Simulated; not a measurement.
**MgCdF4: the cell at several levels of theory**

How does the equilibrium cell of MgCdF4 built on the fluorite host prototype depend on the functional? It is relaxed with PBE, r2SCAN and PBEsol. This is a trial cell built on a prototype, not taken from a measured structure, and it needn't be the compound's ground state.

Program: an electronic-structure code. PAW datasets, plane waves, zero pressure. The cell comes from a prototype generator: it can be a known phase or a hypothetical one. Spin polarisation is off.

## (1) The cell

This is the cell as the run starts from it, not yet at rest; its lengths are not the crystal's.

The symmetry is R-3m (No. 166, trigonal); conventional cell a = 3.544 Å, c = 17.362 Å, 10.49 Å³ an atom. Near Mg stand 8 F at 2.17 Å; near F stand 1 Mg at 2.17 Å and 3 Cd at 2.17 Å; near F stand 1 Cd at 2.17 Å and 3 Mg at 2.17 Å; near Cd stand 8 F at 2.17 Å.

Coordinates:

```cif
data_structure
_symmetry_space_group_name_H-M 'P 1'
_symmetry_Int_Tables_number 1
_cell_length_a 6.1385
_cell_length_b 6.1385
_cell_length_c 6.1385
_cell_angle_alpha 33.557
_cell_angle_beta 33.557
_cell_angle_gamma 33.557
_cell_volume 62.95
loop_
_atom_site_label
_atom_site_type_symbol
_atom_site_fract_x
_atom_site_fract_y
_atom_site_fract_z
_atom_site_occupancy
Mg1 Mg 0.00000 0.00000 0.00000 1
F1 F 0.12500 0.12500 0.12500 1
F2 F 0.37500 0.37500 0.37500 1
Cd1 Cd 0.50000 0.50000 0.50000 1
F3 F 0.62500 0.62500 0.62500 1
F4 F 0.87500 0.87500 0.87500 1
```

## (2) Relaxing with PBE

input.yaml reads:

```yaml
crystal:
  lattice:
    - [1.77203978, 1.02308764, 5.78745768]
    - [-1.77203978, 1.02308764, 5.78745768]
    - [0.0, -2.04617529, 5.78745768]
  atoms:
    - { symbol: Mg, position: [0.0, 0.0, 0.0] }
    - { symbol: F, position: [0.125, 0.125, 0.125] }
    - { symbol: F, position: [0.375, 0.375, 0.375] }
    - { symbol: Cd, position: [0.5, 0.5, 0.5] }
    - { symbol: F, position: [0.625, 0.625, 0.625] }
    - { symbol: F, position: [0.875, 0.875, 0.875] }
kpoints:
  mp_grid: { grid: [8, 8, 8] }
hamiltonian:
  xc: pbe
scf:
  occupations: { method: fermi_dirac, width: 0.02 }
relax:
  f_tol: 0.005
  cell: {}
output:
  write_density: true
  write_potential: true
  elf: true
  volumetric_format: npy
```

Command:

```sh
dft run input.yaml --threads 4 --pin off --max-ram 6451MiB --backend cpu --events-out ev --progress --plain --runs-dir out
```

Further steps of the session: r2SCAN: cell and atoms; PBEsol: cell and atoms.

Before running it: what results should come out? Wanted: for each run, a; c; volume; space group; SCF geometries.

As calculated:

```
 level  a (Å)   c (Å)  volume (Å³/atom)  space group  SCF geometries
   PBE  3.765  17.770            12.119         R-3m              14
r2SCAN  3.696  17.565            11.543         R-3m               8
PBEsol  3.696  17.608            11.571         R-3m               9
```

The first relaxation changed the volume by +15.5 % from the start. r2SCAN gives the smallest cell and PBE the largest; they differ by 5.0 % in volume, a mean of 1.6 % in length.

Wall time of the runs with 6 atoms in the input: PBEsol relaxation, 16 s; PBE relaxation, 26 s; r2SCAN relaxation, 32 s. They ran on 4 threads of Arm Neoverse V2. Each time covers all that its run computed. The machines were shared, so the times are rough. The program was a development build.
